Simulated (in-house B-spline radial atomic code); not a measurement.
# Ir⁴²⁺: excited configurations in jj coupling

Aim: the energies of several excited configurations of Ir⁴²⁺ above a reference configuration, each from its own self-consistent run.

The numbers are computed with in-house B-spline radial atomic code version 1 (Dirac-Hartree-Fock, average of configuration, Fermi nucleus, basis-set limit), except any that are marked as measured or tabulated.

## Step 1: What is computed

* element: iridium (Z = 77)
* charge: +42
* electrons: 35
* configuration: 1s2 2s2 2p6 3s2 3p6 3d10 4s2 4p-2 4p+3
* Hamiltonian: Dirac-Coulomb
* nucleus: Fermi, rms radius 5.403 fm

In configurations, a minus sign after the shell means j = l − 1/2 and a plus sign j = l + 1/2; the count of electrons follows.

Settings, as recorded:

```ini
Z = 77
electrons = 35.0
configuration = 1s2 2s2 2p6 3s2 3p6 3d10 4s2 4p-2 4p+3
hamiltonian = dirac
method = hf
spin_polarised = False
nucleus = fermi
rms_radius = 5.4032
mass_number = 193
atomic_mass = 192.962923753
speed_of_light = 137.035999084
```

The reference is known from an earlier run: -16706.862240 hartree in all. Up to eight levels, counted from the top:

```
orbital  occupation  energy (eV)  <r> (bohr)
  3s1/2           2     -5145.13      0.1869
  3p1/2           2     -4885.15      0.1771
  3p3/2           4     -4509.22      0.1915
  3d3/2           4     -4086.97      0.1669
  3d5/2           6     -4006.02      0.1713
  4s1/2           2     -2379.25      0.3794
  4p1/2           2     -2260.77      0.3763
  4p3/2           3     -2143.44      0.3968
```

## Step 2: Run with 1s2 2s2 2p6 3s2 3p6 3d10 4s2 4p+4 8g-1

The settings differ from step 1 so:

```diff
@@ -2,3 +2,3 @@
 electrons = 35.0
-configuration = 1s2 2s2 2p6 3s2 3p6 3d10 4s2 4p-2 4p+3
+configuration = 1s2 2s2 2p6 3s2 3p6 3d10 4s2 4p+4 8g-1
 hamiltonian = dirac
```

Main fields of the result record, rounded:

```text
{
  "status": "converged",
  "iterations": 8,
  "energy [hartree]": {"total": -16634.0357495, "kinetic": 19085.174186, "nuclear": -38916.0760611, "coulomb": 3459.33347539, "exact_exchange": -262.467349785},
  "breit [hartree]": {"gaunt": 21.39649, "retardation": -2.228554, "frequency_dependence": -0.417614},
  "qed [hartree]": {"self_energy": 16.37155, "uehling": -3.214677, "wichmann_kroll": 0.1353654},
  "recoil [hartree]": 0.03036176,
  "total_with_corrections [hartree]": -16601.9628197,
  "orbitals [hartree, bohr; first row names the columns]": [
    ["name", "occ", "eps", "<r>"],
    ["1s1/2", 2.0, -2891.7069, 0.017438],
    ["2s1/2", 2.0, -573.35964, 0.072825],
    ["2p1/2", 2.0, -551.45187, 0.060181],
    ["2p3/2", 4.0, -491.55111, 0.068392],
    ["3s1/2", 2.0, -191.29131, 0.18663],
    ["3p1/2", 2.0, -181.57253, 0.17721],
    ["3p3/2", 4.0, -167.96827, 0.19091],
    ["3d3/2", 4.0, -152.42049, 0.16664],
    ["3d5/2", 6.0, -149.49935, 0.17098],
    ["4s1/2", 2.0, -88.895621, 0.37791],
    ["4p3/2", 4.0, -80.28871, 0.39491],
    ["8g7/2", 1.0, -14.70355, 1.9568]
  ],
  "sum_r [bohr^k]": {"-1": 505.4418, "1": 8.050505, "2": 6.059452},
  "energy_minus_base [hartree]": 72.82649,
  "energy_minus_base_with_corrections [hartree]": 72.6659954
}
```

It took 0.67 s on 1 thread, shared host.

energy_minus_base is the energy less that of the reference run.

## Step 3: Configuration 1s2 2s2 2p6 3s2 3p6 3d-4 3d+5 4s2 4p-2 4p+3 7g-1

The settings differ from step 2 so:

```diff
@@ -2,3 +2,3 @@
 electrons = 35.0
-configuration = 1s2 2s2 2p6 3s2 3p6 3d10 4s2 4p+4 8g-1
+configuration = 1s2 2s2 2p6 3s2 3p6 3d-4 3d+5 4s2 4p-2 4p+3 7g-1
 hamiltonian = dirac
```

From the record:

```text
{
  "status": "converged",
  "iterations": 8,
  "energy [hartree]": {"total": -16579.149115, "kinetic": 19057.2898825, "nuclear": -38785.4076361, "coulomb": 3404.55240962, "exact_exchange": -255.58377102},
  "breit [hartree]": {"gaunt": 21.43046, "retardation": -2.224379, "frequency_dependence": -0.4085124},
  "qed [hartree]": {"self_energy": 16.37877, "uehling": -3.218878, "wichmann_kroll": 0.1355616},
  "recoil [hartree]": 0.03031727,
  "total_with_corrections [hartree]": -16547.0257677,
  "orbitals [hartree, bohr; first row names the columns]": [
    ["name", "occ", "eps", "<r>"],
    ["1s1/2", 2.0, -2893.6605, 0.01744],
    ["2s1/2", 2.0, -575.60493, 0.072804],
    ["2p1/2", 2.0, -553.90956, 0.060152],
    ["2p3/2", 4.0, -493.68515, 0.068361],
    ["3s1/2", 2.0, -192.55609, 0.18608],
    ["3p1/2", 2.0, -183.20328, 0.17621],
    ["3p3/2", 4.0, -169.03565, 0.19046],
    ["3d3/2", 4.0, -154.07815, 0.16573],
    ["3d5/2", 5.0, -151.01154, 0.17003],
    ["4s1/2", 2.0, -89.383158, 0.37594],
    ["4p1/2", 2.0, -85.067902, 0.37233],
    ["4p3/2", 3.0, -80.626984, 0.39261],
    ["7g7/2", 1.0, -19.275115, 1.4359]
  ],
  "sum_r [bohr^k]": {"-1": 503.7449, "1": 7.684011, "2": 4.152845},
  "energy_minus_base [hartree]": 127.713125,
  "energy_minus_base_with_corrections [hartree]": 127.603047
}
```

It took 0.69 s on 1 thread, shared host.

## Step 4: Run with 1s2 2s2 2p6 3s2 3p6 3d-4 3d+5 4s2 4p-1 4p+4 5p+1

The settings differ from step 3 so:

```diff
@@ -2,3 +2,3 @@
 electrons = 35.0
-configuration = 1s2 2s2 2p6 3s2 3p6 3d-4 3d+5 4s2 4p-2 4p+3 7g-1
+configuration = 1s2 2s2 2p6 3s2 3p6 3d-4 3d+5 4s2 4p-1 4p+4 5p+1
 hamiltonian = dirac
```

From the record:

```text
{
  "status": "converged",
  "iterations": 8,
  "energy [hartree]": {"total": -16602.2142447, "kinetic": 19070.5796904, "nuclear": -38847.0132963, "coulomb": 3430.08004075, "exact_exchange": -255.860679531},
  "breit [hartree]": {"gaunt": 21.42778, "retardation": -2.232767, "frequency_dependence": -0.4182205},
  "qed [hartree]": {"self_energy": 16.38528, "uehling": -3.217277, "wichmann_kroll": 0.135488},
  "recoil [hartree]": 0.03039252,
  "total_with_corrections [hartree]": -16570.103567,
  "orbitals [hartree, bohr; first row names the columns]": [
    ["name", "occ", "eps", "<r>"],
    ["1s1/2", 2.0, -2892.8174, 0.01744],
    ["2s1/2", 2.0, -574.77744, 0.072808],
    ["2p1/2", 2.0, -552.98271, 0.060169],
    ["2p3/2", 4.0, -492.89344, 0.068356],
    ["3s1/2", 2.0, -191.83748, 0.1861],
    ["3p1/2", 2.0, -182.36368, 0.17651],
    ["3p3/2", 4.0, -168.37284, 0.19023],
    ["3d3/2", 4.0, -153.30677, 0.16578],
    ["3d5/2", 5.0, -150.28926, 0.17009],
    ["4s1/2", 2.0, -88.746598, 0.37625],
    ["4p1/2", 1.0, -84.542597, 0.37235],
    ["4p3/2", 4.0, -79.974104, 0.39318],
    ["5p3/2", 1.0, -46.76683, 0.67403]
  ],
  "sum_r [bohr^k]": {"-1": 504.5449, "1": 6.945578, "2": 2.344478},
  "energy_minus_base [hartree]": 104.647995,
  "energy_minus_base_with_corrections [hartree]": 104.525248
}
```

It took 0.64 s on 1 thread, shared host.

Radial density 4πr²n(r) and radial functions P(r) = rR(r):

```
r (bohr)      4πr²n   3d5/2    4p3/2    5p3/2
 0.00149      16.94  0.0001   0.0080   0.0053
 0.00219      28.79  0.0003   0.0164   0.0109
 0.00323      46.66  0.0008   0.0331   0.0220
 0.00476      70.07  0.0025   0.0656   0.0436
 0.00702      94.46  0.0073   0.1264   0.0840
  0.0103      109.6  0.0209   0.2313   0.1535
  0.0152      107.4  0.0583   0.3997   0.2649
  0.0225      98.32  0.1553   0.6234   0.4120
  0.0331      112.6  0.3765   0.8109   0.5319
  0.0488      140.0  0.8200   0.7496   0.4802
  0.0719      121.0  1.5229   0.1753   0.0829
   0.106      101.6  2.2673  -0.7883  -0.5474
   0.156      119.8  2.4748  -1.1332  -0.6666
   0.230      62.43  1.7495   0.1406   0.3292
   0.339      32.85  0.6664   1.7654   0.9780
   0.500      14.64  0.1041   1.4728  -0.5399
   0.737      3.017  0.0045   0.3558  -1.5124
    1.09     0.2404  0.0000   0.0183  -0.4885
    1.60  0.0006633  0.0000   0.0001  -0.0257
    2.36  1.478e-08  0.0000   0.0000  -0.0001
```

Clear maxima of the radial density (full grid of the record): 0.013, 0.049, 0.16 bohr.

## Step 5: 1s2 2s2 2p6 3s2 3p6 3d-3 3d+6 4s2 4p-1 4p+4 5g-1

The settings differ from step 4 so:

```diff
@@ -2,3 +2,3 @@
 electrons = 35.0
-configuration = 1s2 2s2 2p6 3s2 3p6 3d-4 3d+5 4s2 4p-1 4p+4 5p+1
+configuration = 1s2 2s2 2p6 3s2 3p6 3d-3 3d+6 4s2 4p-1 4p+4 5g-1
 hamiltonian = dirac
```

From the record:

```text
{
  "status": "converged",
  "iterations": 8,
  "energy [hartree]": {"total": -16590.4061975, "kinetic": 19051.5957552, "nuclear": -38814.0471261, "coulomb": 3427.41826689, "exact_exchange": -255.373093455},
  "breit [hartree]": {"gaunt": 21.33295, "retardation": -2.224223, "frequency_dependence": -0.4176397},
  "qed [hartree]": {"self_energy": 16.3896, "uehling": -3.217504, "wichmann_kroll": 0.1354957},
  "recoil [hartree]": 0.03043267,
  "total_with_corrections [hartree]": -16558.3770801,
  "orbitals [hartree, bohr; first row names the columns]": [
    ["name", "occ", "eps", "<r>"],
    ["1s1/2", 2.0, -2893.2241, 0.017439],
    ["2s1/2", 2.0, -575.01868, 0.072796],
    ["2p1/2", 2.0, -553.06129, 0.060129],
    ["2p3/2", 4.0, -493.26367, 0.068361],
    ["3s1/2", 2.0, -191.83787, 0.18601],
    ["3p1/2", 2.0, -182.04404, 0.17651],
    ["3p3/2", 4.0, -168.51025, 0.19007],
    ["3d3/2", 3.0, -153.28538, 0.16567],
    ["3d5/2", 6.0, -150.35504, 0.16993],
    ["4s1/2", 2.0, -88.617864, 0.37628],
    ["4p1/2", 1.0, -84.413281, 0.37242],
    ["4p3/2", 4.0, -79.8446, 0.39318],
    ["5g7/2", 1.0, -37.879608, 0.6097]
  ],
  "sum_r [bohr^k]": {"-1": 504.1168, "1": 6.883507, "2": 2.244087},
  "energy_minus_base [hartree]": 116.456042,
  "energy_minus_base_with_corrections [hartree]": 116.251735
}
```

It took 0.65 s on 1 thread, shared host.

## Step 6: Configuration 1s2 2s2 2p6 3s2 3p6 3d10 4s1 4p-1 4p+4 7g+1

The settings differ from step 5 so:

```diff
@@ -2,3 +2,3 @@
 electrons = 35.0
-configuration = 1s2 2s2 2p6 3s2 3p6 3d-3 3d+6 4s2 4p-1 4p+4 5g-1
+configuration = 1s2 2s2 2p6 3s2 3p6 3d10 4s1 4p-1 4p+4 7g+1
 hamiltonian = dirac
```

From the record:

```text
{
  "status": "converged",
  "iterations": 8,
  "energy [hartree]": {"total": -16634.3280863, "kinetic": 19084.131013, "nuclear": -38924.2028191, "coulomb": 3465.45562284, "exact_exchange": -259.711902992},
  "breit [hartree]": {"gaunt": 21.44346, "retardation": -2.235184, "frequency_dependence": -0.4171794},
  "qed [hartree]": {"self_energy": 16.30459, "uehling": -3.202248, "wichmann_kroll": 0.1348728},
  "recoil [hartree]": 0.03023891,
  "total_with_corrections [hartree]": -16602.2695355,
  "orbitals [hartree, bohr; first row names the columns]": [
    ["name", "occ", "eps", "<r>"],
    ["1s1/2", 2.0, -2891.3368, 0.017439],
    ["2s1/2", 2.0, -573.03626, 0.072839],
    ["2p1/2", 2.0, -551.22459, 0.060175],
    ["2p3/2", 4.0, -491.25558, 0.068397],
    ["3s1/2", 2.0, -190.97945, 0.18688],
    ["3p1/2", 2.0, -181.41332, 0.17717],
    ["3p3/2", 4.0, -167.71149, 0.19093],
    ["3d3/2", 4.0, -152.19849, 0.16666],
    ["3d5/2", 6.0, -149.25337, 0.171],
    ["4s1/2", 1.0, -88.954121, 0.37762],
    ["4p1/2", 1.0, -84.467814, 0.37421],
    ["4p3/2", 4.0, -79.943224, 0.39522],
    ["7g9/2", 1.0, -19.226252, 1.4407]
  ],
  "sum_r [bohr^k]": {"-1": 505.5472, "1": 7.532342, "2": 4.077721},
  "energy_minus_base [hartree]": 72.5341532,
  "energy_minus_base_with_corrections [hartree]": 72.3592796
}
```

It took 0.75 s on 1 thread, shared host.

## Step 7: 1s2 2s2 2p6 3s2 3p6 3d10 4s2 4p-1 4p+4

The settings differ from step 6 so:

```diff
@@ -2,3 +2,3 @@
 electrons = 35.0
-configuration = 1s2 2s2 2p6 3s2 3p6 3d10 4s1 4p-1 4p+4 7g+1
+configuration = 1s2 2s2 2p6 3s2 3p6 3d10 4s2 4p-1 4p+4
 hamiltonian = dirac
```

From the record:

```text
{
  "status": "converged",
  "iterations": 8,
  "energy [hartree]": {"total": -16702.5697329, "kinetic": 19166.4760096, "nuclear": -39137.9690262, "coulomb": 3533.23518313, "exact_exchange": -264.311899527},
  "breit [hartree]": {"gaunt": 21.52575, "retardation": -2.244825, "frequency_dependence": -0.415791},
  "qed [hartree]": {"self_energy": 16.37403, "uehling": -3.215441, "wichmann_kroll": 0.1354092},
  "recoil [hartree]": 0.03036728,
  "total_with_corrections [hartree]": -16670.3802359,
  "orbitals [hartree, bohr; first row names the columns]": [
    ["name", "occ", "eps", "<r>"],
    ["1s1/2", 2.0, -2888.9303, 0.017439],
    ["2s1/2", 2.0, -570.91816, 0.072842],
    ["2p1/2", 2.0, -549.0191, 0.060188],
    ["2p3/2", 4.0, -489.07997, 0.068413],
    ["3s1/2", 2.0, -189.1979, 0.18684],
    ["3p1/2", 2.0, -179.54096, 0.17735],
    ["3p3/2", 4.0, -165.87113, 0.19117],
    ["3d3/2", 4.0, -150.28591, 0.16691],
    ["3d5/2", 6.0, -147.34986, 0.17126],
    ["4s1/2", 2.0, -87.490176, 0.37944],
    ["4p1/2", 1.0, -83.263072, 0.37588],
    ["4p3/2", 4.0, -78.785742, 0.39697]
  ],
  "sum_r [bohr^k]": {"-1": 508.3236, "1": 6.485531, "2": 1.898531},
  "energy_minus_base [hartree]": 4.2925066,
  "energy_minus_base_with_corrections [hartree]": 4.24857926
}
```

It took 0.47 s on 1 thread, shared host.

## Step 8: All configurations in order

| net move | configuration | energy above the reference (eV) | with Breit, QED, recoil (eV) | largest <r> (bohr) |
| --- | --- | --- | --- | --- |
| 4p1/2 → 4p3/2 | 1s2 2s2 2p6 3s2 3p6 3d10 4s2 4p-1 4p+4 | 116.81 | 115.61 | 0.397 |
| 4p1/2, 4s → 4p3/2, 7g9/2 | 1s2 2s2 2p6 3s2 3p6 3d10 4s1 4p-1 4p+4 7g+1 | 1973.75 | 1969.00 | 1.44 |
| 2×4p1/2 → 4p3/2, 8g7/2 | 1s2 2s2 2p6 3s2 3p6 3d10 4s2 4p+4 8g-1 | 1981.71 | 1977.34 | 1.96 |
| 3d5/2, 4p1/2 → 4p3/2, 5p3/2 | 1s2 2s2 2p6 3s2 3p6 3d-4 3d+5 4s2 4p-1 4p+4 5p+1 | 2847.62 | 2844.28 | 0.674 |
| 3d3/2, 4p1/2 → 4p3/2, 5g7/2 | 1s2 2s2 2p6 3s2 3p6 3d-3 3d+6 4s2 4p-1 4p+4 5g-1 | 3168.93 | 3163.37 | 0.610 |
| 3d5/2 → 7g7/2 | 1s2 2s2 2p6 3s2 3p6 3d-4 3d+5 4s2 4p-2 4p+3 7g-1 | 3475.25 | 3472.26 | 1.44 |

What this shows: The lowest of them is 4p1/2 → 4p3/2 at 116.81 eV and the highest 3d5/2 → 7g7/2 at 3475.25 eV. Koopmans' estimate of the ionisation threshold is 2143.44 eV; 3 configurations exceed it by over 2 % and could autoionise. These are averages over configurations, without correlation, not spectroscopic levels.
